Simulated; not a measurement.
# NiS2: the cost of one run

Method: DFT r2SCAN, scalar-relativistic, plane waves, PAW.

### Step 1. The starting structure

The structure is monoclinic, space group P2_1/c (No. 14). Conventional cell: a = 3.761 Å, b = 5.351 Å, c = 5.446 Å, α = 90.00°, β = 120.58°, γ = 90.00°. Ni (site symmetry -1) is surrounded by 4 S at 2.22 to 2.23 Å. S (site symmetry 1) is surrounded by 1 S at 2.10 Å and 2 Ni at 2.22 to 2.23 Å.

Coordinates:

```cif
data_structure
_symmetry_space_group_name_H-M 'P 1'
_symmetry_Int_Tables_number 1
_cell_length_a 3.7609
_cell_length_b 5.3507
_cell_length_c 5.4460
_cell_angle_alpha 90.000
_cell_angle_beta 120.580
_cell_angle_gamma 90.000
_cell_volume 94.35
loop_
_atom_site_label
_atom_site_type_symbol
_atom_site_fract_x
_atom_site_fract_y
_atom_site_fract_z
_atom_site_occupancy
Ni1 Ni 0.50000 0.00000 0.50000 1
Ni2 Ni 0.50000 0.50000 0.00000 1
S1 S 0.33156 0.11391 0.82051 1
S2 S 0.33156 0.38609 0.32051 1
S3 S 0.66844 0.88609 0.17949 1
S4 S 0.66844 0.61391 0.67949 1
```

The structure comes from the Materials Project (structure only).

(A quick probe on a coarse mesh, which set the mesh and smearing, is not shown.)

### Step 3. Relaxing cell and atoms

Input file input.yaml:

```yaml
crystal:
  lattice:
    - [3.760921, 0.0, 0.0]
    - [0.0, 5.350663, 0.0]
    - [-2.770592, 0.0, 4.688609]
  atoms:
    - { symbol: Ni, position: [0.5, 0.0, 0.5] }
    - { symbol: Ni, position: [0.5, 0.5, 0.0] }
    - { symbol: S, position: [0.331561, 0.113913, 0.820508] }
    - { symbol: S, position: [0.331561, 0.386087, 0.320508] }
    - { symbol: S, position: [0.668439, 0.886087, 0.179492] }
    - { symbol: S, position: [0.668439, 0.613913, 0.679492] }
basis:
  ecutwfc: 500
kpoints:
  mp_grid: { grid: [12, 8, 8] }
hamiltonian:
  xc: r2scan
scf:
  occupations: { method: gaussian, width: 0.1 }
output:
  forces: true
  stress: true
  eigenvalues: true
relax:
  adjacent_minimum: "off"
  f_tol: 0.005
  max_steps: 80
  cell: { stress_tol: 0.05 }
```

What time and memory should one allow on 1 thread of an x86-64 CPU, shared host?

About 16 min, with a peak of 1.2 GiB.
